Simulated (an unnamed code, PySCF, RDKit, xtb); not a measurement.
# Which structure has the formula CH3BFMg+?, part 2 of 2

Task: start from the formula CH3BFMg+ (charge +1), draw up candidate structures, narrow them down in stages, and characterise the one that lies lowest at 600 K.

xtb, the unnamed code and PySCF; isolated molecules. Earlier steps stand in the parts before.

**11. Free energies and the winner**

Energies in kcal/mol from c712; G adds the thermal terms to the CCSD(T)/def2-TZVP energy.

| label | SMILES | spin | PBE0-D3(BJ)/pcseg-1 | HF/def2-TZVP | MP2/def2-TZVP | CCSD(T)/def2-TZVP | G | share at equilibrium | T1 |
| --- | --- | --- | --- | --- | --- | --- | --- | --- | --- |
| c712 | [BH]1[CH2][Mg][F]1 ‡ | singlet | 0.0 | 0.0 | 0.0 | 0.0 | 0.0 | 100.0 % | 0.013 |
| c508a | [BH+][CH2][Mg][F] | singlet | 22.8 | 9.3 | 15.3 | 16.0 | 11.1 | < 0.1 % | 0.013 |
| c784a | C[B+][Mg][F] | singlet | 32.3 | 15.1 | 27.3 | 25.1 | 23.2 | < 0.1 % | 0.013 |

‡ marks the bonded skeleton alone, with all bonds drawn single: no Lewis structure was assigned that passes a check against the bond lengths.

Lowest found: c712, `[BH]1[CH2][Mg][F]1` ‡, a singlet of point group C1. Bond lengths: C1–B2 1.532 Å, B2–F3 1.411 Å, C1–Mg4 2.110 Å, F3–Mg4 2.163 Å, C1–H5 1.105 Å, B2–H6 1.191 Å, C1–H7 1.096 Å. Some angles: C1–B2–F3 111.0°, B2–C1–Mg4 88.7°, B2–F3–Mg4 89.8°, C1–Mg4–F3 69.2°, C1–B2–H6 134.4°, F3–B2–H6 114.6°, B2–C1–H5 112.5°, B2–C1–H7 117.7°, Mg4–C1–H5 107.3°, Mg4–C1–H7 122.9°.

```xyz
7

C    -0.2632    0.3577   -0.5106
B     0.7410    0.5769    0.6254
F     0.0856    0.6474    1.8726
Mg   -1.7462   -0.0255    0.9405
H    -0.5364    1.2989   -1.0202
H     1.9272    0.6623    0.6829
H     0.0032   -0.3613   -1.2940
```

‡ marks the bonded skeleton alone, with all bonds drawn single: no Lewis structure was assigned that passes a check against the bond lengths.

**12. Density, orbitals and dipole (PBE0/def2-TZVPD)**

Contents of input.yaml:

```yaml
crystal:
  periodic: [false, false, false]
  atoms:
    - {symbol: C, position_ang: [-0.263171, 0.357734, -0.510565]}
    - {symbol: B, position_ang: [0.740951, 0.576856, 0.625351]}
    - {symbol: F, position_ang: [0.085583, 0.647369, 1.872640]}
    - {symbol: Mg, position_ang: [-1.746190, -0.025509, 0.940475]}
    - {symbol: H, position_ang: [-0.536443, 1.298919, -1.020241]}
    - {symbol: H, position_ang: [1.927215, 0.662332, 0.682931]}
    - {symbol: H, position_ang: [0.003166, -0.361280, -1.293951]}
basis:
  gaussian:
    orbitals: def2-TZVPD
output:
  forces: true
  orbitals: {seedname: orbitals}
total_charge: 1
hamiltonian:
  xc: pbe0
```

Command:

```sh
dft run input.yaml --threads 1 --pin off --max-ram 2610MiB --events-out events.jsonl --progress --plain --runs-dir runs
```

The program printed, shortened:

```text
Warning: RAYON_NUM_THREADS=1 ignored (pool sized by the plan → 1); use --threads N
Functional definition: PBE0
  name "PBE0"
[...]
997 factors; their error is unknown
[...]
mean field -9911.50169823 eV, -364.2409691529 hartree, gradient 1.6e-5 eV, S^2 0.000000; 0 other end points of the search recorded, 0 dependent functions left out
[...]
reference -9911.50174860 eV, -364.2409710038 hartree; 17, 17 occupied and 159, 159 virtual orbitals, 997 factors
Total energy: -9911.50174860 eV, -364.2409710038 hartree
Atom 0 at    -0.263171     0.357734    -0.510565 Å, force    -0.092409    -0.037045    -0.235362 eV/Å
Atom 1 at     0.740951     0.576856     0.625351 Å, force    -0.229362    -0.057631     0.227949 eV/Å
Atom 2 at     0.085583     0.647369     1.872640 Å, force     0.011094    -0.011533    -0.149893 eV/Å
Atom 3 at    -1.746190    -0.025509     0.940475 Å, force     0.510033     0.151727    -0.185290 eV/Å
Atom 4 at    -0.536443     1.298919    -1.020241 Å, force    -0.022039    -0.138874     0.166402 eV/Å
Atom 5 at     1.927215     0.662332     0.682931 Å, force    -0.111883    -0.013615    -0.009309 eV/Å
Atom 6 at     0.003166    -0.361280    -1.293951 Å, force    -0.065435     0.106971     0.185503 eV/Å
Dipole moment:    -1.173235    -0.332977     0.199380 e Å
```

It took 14 s on 1 thread of AMD EPYC (Zen 3), shared host; peak memory 0.35 GiB.

**13. Frequencies after a tight-binding relaxation (GFN2-xTB)**

Contents of start.xyz:

```xyz
7
c712
C     -0.263171     0.357734    -0.510565
B      0.740951     0.576856     0.625351
F      0.085583     0.647369     1.872640
Mg    -1.746190    -0.025509     0.940475
H     -0.536443     1.298919    -1.020241
H      1.927215     0.662332     0.682931
H      0.003166    -0.361280    -1.293951
```

Command:

```sh
xtb start.xyz --gfn 2 --ohess tight --chrg 1
```

The program printed, shortened:

```text
* xtb version 6.7.1
[...]
          :  # basis functions                  25          :
[...]
          :  # electrons                        18          :
[...]
          :  Hamiltonian                  GFN2-xTB          :
[...]
          :  net charge                          1          :
          :  unpaired electrons                  0          :
[...]
   *** convergence criteria satisfied after 17 iterations ***
[...]
   *** GEOMETRY OPTIMIZATION CONVERGED AFTER 14 ITERATIONS ***
[...]
   *** convergence criteria satisfied after 3 iterations ***
[...]
         ::                     SUMMARY                     ::
         :::::::::::::::::::::::::::::::::::::::::::::::::::::
         :: total energy              -9.773376477327 Eh    ::
         :: gradient norm              0.000196712146 Eh/a0 ::
         :: HOMO-LUMO gap              2.690095978711 eV    ::
         ::.................................................::
         :: SCC energy                -9.846894791720 Eh    ::
         :: -> isotropic ES            0.152935130523 Eh    ::
         :: -> anisotropic ES         -0.009471986194 Eh    ::
         :: -> anisotropic XC         -0.000280190983 Eh    ::
         :: -> dispersion             -0.002105173489 Eh    ::
         :: repulsion energy           0.073518314393 Eh    ::
         :: add. restraining           0.000000000000 Eh    ::
         :: total charge               1.000000000000 e     ::
         :::::::::::::::::::::::::::::::::::::::::::::::::::::
[...]
         9        2.0000           -0.6204415             -16.8831 (HOMO)
        10                         -0.5215822             -14.1930 (LUMO)
[...]
     #   Z          covCN         q      C6AA      α(0)
     1   6 C        3.549    -0.196    25.548     7.390
     2   5 B        3.166     0.362    16.066     6.685
     3   9 F        1.325    -0.145    10.677     3.861
     4  12 Mg       2.008     0.547   103.628    23.740
     5   1 H        0.924     0.180     1.208     1.719
     6   1 H        0.939     0.073     2.050     2.238
     7   1 H        0.924     0.180     1.207     1.718
[...]
          | TOTAL ENERGY               -9.773376477233 Eh   |
          | TOTAL ENTHALPY             -9.729000938777 Eh   |
          | TOTAL FREE ENERGY          -9.763650280142 Eh   |
          | GRADIENT NORM               0.000196924007 Eh/α |
[...]
```

**14. Electronic excitations (TD-PBE0/def2-SVPD)**

An in-house driver calls PySCF's response routines at TD-PBE0/def2-SVPD; it has no typed input.

The program printed:

```text
coarse grid: 6744 points
cycle   1  E = -363.8829507152  dE =  5.092e-01  |g| = 4.963e-01  |ddm| = 3.145e+00
cycle   2  E = -363.7768704342  dE =  1.061e-01  |g| = 7.531e-01  |ddm| = 1.922e+00
cycle   3  E = -363.9454935273  dE = -1.686e-01  |g| = 1.025e-01  |ddm| = 1.281e+00
cycle   4  E = -363.9484347428  dE = -2.941e-03  |g| = 5.397e-02  |ddm| = 2.055e-01
cycle   5  E = -363.9489614076  dE = -5.267e-04  |g| = 7.979e-03  |ddm| = 5.295e-02
cycle   6  E = -363.9489733378  dE = -1.193e-05  |g| = 2.333e-03  |ddm| = 1.276e-02
cycle   7  E = -363.9489751403  dE = -1.802e-06  |g| = 4.982e-04  |ddm| = 4.057e-03
final grid: 61672 points
cycle   8  E = -363.9861153626  dE = -2.153e-05  |g| = 4.534e-03  |ddm| = 2.636e-02
cycle   9  E = -363.9861073335  dE =  8.029e-06  |g| = 6.780e-03  |ddm| = 1.455e-02
cycle  10  E = -363.9861207095  dE = -1.338e-05  |g| = 6.293e-04  |ddm| = 9.823e-03
cycle  11  E = -363.9861208014  dE = -9.193e-08  |g| = 2.703e-04  |ddm| = 9.017e-04
cycle  12  E = -363.9861208134  dE = -1.200e-08  |g| = 2.828e-05  |ddm| = 1.856e-04
cycle  13  E = -363.9861208136  dE = -1.802e-10  |g| = 9.538e-06  |ddm| = 4.784e-05
converged SCF energy = -363.9861208136

Static polarisability (au): isotropic 50.982, principal 35.921 41.605 75.421

Singlet excitations
state   eV       nm        f      main configurations
  1   3.9799    311.5   0.32791   H->L 0.98
  2   5.2789    234.9   0.01312   H->L+1 0.58, H-1->L 0.28, H->L+2 0.12
  3   5.3643    231.1   0.02325   H-1->L 0.70, H->L+1 0.24
  4   5.9160    209.6   0.15383   H->L+2 0.83, H->L+1 0.16
  5   6.4577    192.0   0.00365   H-2->L 0.98
  6   6.5829    188.3   0.22902   H->L+3 0.96
  7   7.1811    172.7   0.00129   H-1->L+1 0.47, H-3->L 0.35, H-1->L+2 0.16
  8   7.3429    168.8   0.02920   H-3->L 0.61, H-1->L+1 0.26, H-1->L+2 0.08

Triplet excitations (Tamm-Dancoff, eV): 2.1826 4.8625 5.0767
```

The roots found:

| excited state | energy (eV) | strength |
| --- | --- | --- |
| 1 | 3.980 | 0.3279 |
| 2 | 5.279 | 0.0131 |
| 3 | 5.364 | 0.0232 |
| 4 | 5.916 | 0.1538 |
| 5 | 6.458 | 0.0037 |
| 6 | 6.583 | 0.2290 |
| 7 | 7.181 | 0.0013 |
| 8 | 7.343 | 0.0292 |

**15. NMR shieldings (GIAO PBE0/pcSseg-1)**

An in-house driver calls PySCF's response routines at GIAO PBE0/pcSseg-1; it has no typed input.

The program printed:

```text
coarse grid: 6744 points
cycle   1  E = -364.0479547370  dE =  5.372e-01  |g| = 5.318e-01  |ddm| = 2.474e+00
cycle   2  E = -363.9404173630  dE =  1.075e-01  |g| = 7.983e-01  |ddm| = 1.523e+00
cycle   3  E = -364.1144210164  dE = -1.740e-01  |g| = 1.074e-01  |ddm| = 1.032e+00
cycle   4  E = -364.1174588292  dE = -3.038e-03  |g| = 5.458e-02  |ddm| = 1.578e-01
cycle   5  E = -364.1179747365  dE = -5.159e-04  |g| = 8.423e-03  |ddm| = 3.527e-02
cycle   6  E = -364.1179855962  dE = -1.086e-05  |g| = 2.068e-03  |ddm| = 9.514e-03
cycle   7  E = -364.1179869425  dE = -1.346e-06  |g| = 4.568e-04  |ddm| = 2.847e-03
final grid: 61672 points
cycle   8  E = -364.1448128715  dE = -2.466e-05  |g| = 5.213e-03  |ddm| = 1.222e-02
cycle   9  E = -364.1448049802  dE =  7.891e-06  |g| = 7.243e-03  |ddm| = 1.152e-02
cycle  10  E = -364.1448185529  dE = -1.357e-05  |g| = 8.545e-04  |ddm| = 8.153e-03
cycle  11  E = -364.1448187367  dE = -1.838e-07  |g| = 3.571e-04  |ddm| = 1.082e-03
cycle  12  E = -364.1448187563  dE = -1.959e-08  |g| = 4.622e-05  |ddm| = 1.982e-04
cycle  13  E = -364.1448187566  dE = -2.992e-10  |g| = 1.046e-05  |ddm| = 3.607e-05
converged SCF energy = -364.1448187566

GIAO shielding tensors (ppm)
atom      isotropic    diamagn.    paramagn.     s11        s22        s33       span
  0 C      149.297     256.803    -107.506     96.863    152.192    198.836    101.973
  1 B       40.506     189.844    -149.338    -49.609     83.710     87.418    137.027
  2 F      161.527     473.246    -311.718      6.496    197.265    280.820    274.324
  3 Mg     624.116     705.955     -81.840    596.966    601.541    673.840     76.875
  4 H       28.286      28.443      -0.158     24.451     26.513     33.893      9.442
  5 H       24.915      26.346      -1.430     23.160     23.624     27.962      4.802
  6 H       28.382      29.129      -0.747     24.542     25.923     34.682     10.140
```

Isotropic shieldings (absolute, not shifts):

| atoms | shielding (ppm) |
| --- | --- |
| C1 | 149.3 |
| B2 | 40.5 |
| F3 | 161.5 |
| Mg4 | 624.1 |
| H5 | 28.29 |
| H6 | 24.92 |
| H7 | 28.38 |

**16. One electron fewer at the same geometry (PBE0/def2-TZVPD)**

Contents of input.yaml:

```yaml
crystal:
  periodic: [false, false, false]
  atoms:
    - symbol: C
      position_ang: [-0.263171, 0.357734, -0.510565]
    - symbol: B
      position_ang: [0.740951, 0.576856, 0.625351]
    - symbol: F
      position_ang: [0.085583, 0.647369, 1.872640]
    - symbol: Mg
      position_ang: [-1.746190, -0.025509, 0.940475]
    - symbol: H
      position_ang: [-0.536443, 1.298919, -1.020241]
    - symbol: H
      position_ang: [1.927215, 0.662332, 0.682931]
    - symbol: H
      position_ang: [0.003166, -0.361280, -1.293951]
basis:
  gaussian:
    orbitals: def2-TZVPD
magnetization:
  spin_polarized: true
  initial_magnetization: 1
hamiltonian:
  xc: {name: PBE0}
total_charge: 2
```

Command:

```sh
dft run input.yaml --threads 1 --pin off --max-ram 2610MiB --events-out events.jsonl --progress --plain --runs-dir runs
```

The program printed:

```text
Warning: RAYON_NUM_THREADS=1 ignored (pool sized by the plan → 1); use --threads N
Functional definition: PBE0
  name "PBE0"
  parameter a = 0.25
  parameter kappa = 0.804
  parameter beta = 0.06672455060314922
  exchange = (1 - a)*pbe_x(kappa = kappa, mu = beta*pi^2/3) + a*exact_x
  correlation = pbe_c(beta = beta)
997 factors; their error is unknown
mean field evaluation 1: about -9876.2048 eV, gradient 8.1e1 eV
mean field evaluation 2: about -9778.9664 eV, gradient 1.5e2 eV
mean field evaluation 4: about -9895.9910 eV, gradient 1.4e1 eV
mean field evaluation 8: about -9896.9510 eV, gradient 1.6e-1 eV
mean field evaluation 16: about -9896.9895 eV, gradient 3.0e-4 eV
mean field -9896.98946435 eV, -363.7076543946 hartree, gradient 3.0e-5 eV, S^2 0.754356; 0 other end points of the search recorded, 0 dependent functions left out
reference -9896.98950644 eV, -363.7076559411 hartree; 17, 16 occupied and 159, 160 virtual orbitals, 997 factors
Total energy: -9896.98950644 eV, -363.7076559411 hartree
```

Run time: 22 s. Hardware: 1 thread of AMD EPYC (Zen 3), shared host; peak memory 0.41 GiB.

Difference from the parent: 14.51 eV.

**17. One electron more at the same geometry (PBE0/def2-TZVPD)**

Contents of input.yaml:

```yaml
crystal:
  periodic: [false, false, false]
  atoms:
    - {symbol: C, position_ang: [-0.263171, 0.357734, -0.510565]}
    - {symbol: B, position_ang: [0.740951, 0.576856, 0.625351]}
    - {symbol: F, position_ang: [0.085583, 0.647369, 1.872640]}
    - {symbol: Mg, position_ang: [-1.746190, -0.025509, 0.940475]}
    - {symbol: H, position_ang: [-0.536443, 1.298919, -1.020241]}
    - {symbol: H, position_ang: [1.927215, 0.662332, 0.682931]}
    - {symbol: H, position_ang: [0.003166, -0.361280, -1.293951]}
basis:
  gaussian: {orbitals: def2-TZVPD}
magnetization: {spin_polarized: true, initial_magnetization: 1}
hamiltonian: {xc: pbe0}
scf: {lower_state_search: "off"}
```

Command:

```sh
dft run input.yaml --threads 1 --pin off --max-ram 2610MiB --events-out events.jsonl --progress --plain --runs-dir runs
```

The program printed, shortened:

```text
Warning: RAYON_NUM_THREADS=1 ignored (pool sized by the plan → 1); use --threads N
Functional definition: PBE0
  name "PBE0"
[...]
997 factors; their error is unknown
[...]
mean field -9917.91503422 eV, -364.4766549034 hartree, gradient 5.2e-6 eV, S^2 0.751871; 0 other end points of the search recorded, 0 dependent functions left out
reference -9917.91507559 eV, -364.4766564235 hartree; 18, 17 occupied and 158, 159 virtual orbitals, 997 factors
Total energy: -9917.91507559 eV, -364.4766564235 hartree
Checks for a lower state left out: stability, starts, cluster_reference, orbital_swaps, neighbouring_geometries, increment
```

Wall time 21 s (1 thread of AMD EPYC (Zen 3), shared host); peak memory 0.41 GiB.

Parent less the species with the added electron: 6.41 eV.

**18. The triplet at the same geometry (PBE0/def2-TZVPD)**

input.yaml, as its differences from that of step 17:

```diff
@@ -11,5 +11,9 @@
 basis:
-  gaussian: {orbitals: def2-TZVPD}
-magnetization: {spin_polarized: true, initial_magnetization: 1}
-hamiltonian: {xc: pbe0}
-scf: {lower_state_search: "off"}
+  gaussian:
+    orbitals: def2-TZVPD
+total_charge: 1
+magnetization:
+  spin_polarized: true
+  initial_magnetization: 2
+hamiltonian:
+  xc: {name: PBE0}
```

Command:

```sh
dft run input.yaml --threads 1 --pin off --max-ram 2610MiB --events-out events.jsonl --progress --plain --runs-dir runs
```

The program printed:

```text
Warning: RAYON_NUM_THREADS=1 ignored (pool sized by the plan → 1); use --threads N
Functional definition: PBE0
  name "PBE0"
  parameter a = 0.25
  parameter kappa = 0.804
  parameter beta = 0.06672455060314922
  exchange = (1 - a)*pbe_x(kappa = kappa, mu = beta*pi^2/3) + a*exact_x
  correlation = pbe_c(beta = beta)
997 factors; their error is unknown
mean field evaluation 1: about -9892.4948 eV, gradient 6.0e1 eV
mean field evaluation 2: about -9834.2741 eV, gradient 1.3e2 eV
mean field evaluation 4: about -9908.3648 eV, gradient 1.3e1 eV
mean field evaluation 8: about -9909.0296 eV, gradient 1.4e-1 eV
mean field evaluation 16: about -9909.0654 eV, gradient 1.1e-3 eV
mean field -9909.06539900 eV, -364.1514368075 hartree, gradient 3.3e-5 eV, S^2 2.004316; 0 other end points of the search recorded, 0 dependent functions left out
reference -9909.06544115 eV, -364.1514383565 hartree; 18, 16 occupied and 158, 160 virtual orbitals, 997 factors
Total energy: -9909.06544115 eV, -364.1514383565 hartree
```

It took 31 s on 1 thread of AMD EPYC (Zen 3), shared host; peak memory 0.41 GiB.

It lies 2.44 eV above the singlet.

**19. Stability of the closed-shell solution (PBE0/def2-SVP)**

Contents of mol.xyz:

```xyz
7

C     -0.263171     0.357734    -0.510565
B      0.740951     0.576856     0.625351
F      0.085583     0.647369     1.872640
Mg    -1.746190    -0.025509     0.940475
H     -0.536443     1.298919    -1.020241
H      1.927215     0.662332     0.682931
H      0.003166    -0.361280    -1.293951
```

Contents of run.py:

```python
from pyscf import gto, dft

molecule = gto.M(
    atom='mol.xyz',
    basis='def2-svp',
    verbose=3,
    max_memory=1860,
    spin=0,
    charge=1,
)

mf = dft.RKS(molecule)
mf.xc = 'pbe0'
mf = mf.density_fit(auxbasis='def2-universal-jkfit')
mf.grids.level = 3
mf.max_cycle = 100
mf.kernel()
if not mf.converged:
    mf = mf.newton().run(mf.mo_coeff, mf.mo_occ)

e_tot = mf.e_tot
print('E(%s) = %.9f' % ('PBE0', e_tot))
mo_i, mo_e, stable_i, stable_e = mf.stability(internal=True, external=True, return_status=True)
print('stable: internal', stable_i, 'external', stable_e)
```

Command:

```sh
OMP_NUM_THREADS=1 python run.py
```

The program printed:

```text
converged SCF energy = -363.977150449125
E(PBE0) = -363.977150449
<class 'pyscf.df.df_jk.DFRKS'> wavefunction is stable in the internal stability analysis
<class 'pyscf.df.df_jk.DFRKS'> wavefunction is stable in the real -> complex stability analysis
<class 'pyscf.df.df_jk.DFRKS'> wavefunction is stable in the RHF/RKS -> UHF/UKS stability analysis
stable: internal True external True
```

**20. Summary of results**

What follows sums up all 2 parts.

```
                                                      quantity                                                                    value
                                        lowest structure found                                        [BH]1[CH2][Mg][F]1 ‡, singlet, C1
                                                 next finalist                    [BH+][CH2][Mg][F], singlet, 11.1 kcal/mol higher in G
                     share at equilibrium, among the finalists                                                                  100.0 %
                                                        funnel  26 starts, 14 minima at GFN2-xTB, 7 screening runs, 3 relaxed, 3 ranked
harmonic wavenumbers, lowest and highest (PBE0-D3(BJ)/pcseg-1)                                                         79 and 3179 cm⁻¹
                           rotational constants, same geometry                                              0.3175, 0.2255, 0.1359 cm⁻¹
                                 HOMO energy (PBE0/def2-TZVPD)                                                                -12.43 eV
                                 LUMO energy (PBE0/def2-TZVPD)                                                                 -8.11 eV
                               HOMO–LUMO gap (PBE0/def2-TZVPD)                                                                  4.32 eV
                         lowest excitation (TD-PBE0/def2-SVPD)                                                      3.98 eV (f = 0.328)
           lowest triplet excitation, same level, Tamm-Dancoff                                                                  2.18 eV
                                    vertical ionisation energy                                                                 14.51 eV
                vertical recombination energy (electron added)                                                                  6.41 eV
                                 vertical triplet less singlet                                                                 +2.44 eV
```

**Reading.** The lowest structure found is `[BH]1[CH2][Mg][F]1` ‡. It came from a random start; the drawn patterns missed it. The margin of 11.1 kcal/mol over the next finalist is beyond the usual error of the last level; it says nothing of structures that weren't ranked. PBE0-D3(BJ)/pcseg-1, HF/def2-TZVP and MP2/def2-TZVP already put its bonding pattern lowest among the structures in one piece. The search is not exhaustive (a finite list of starts, one conformer a finalist), so a lower isomer can't be ruled out. Patterns outside the rules of the enumeration were met only by chance. Bonds to the alkali or alkaline-earth atom are largely ionic, and its place along soft bends is ill-defined.

‡ marks the bonded skeleton alone, with all bonds drawn single: no Lewis structure was assigned that passes a check against the bond lengths.
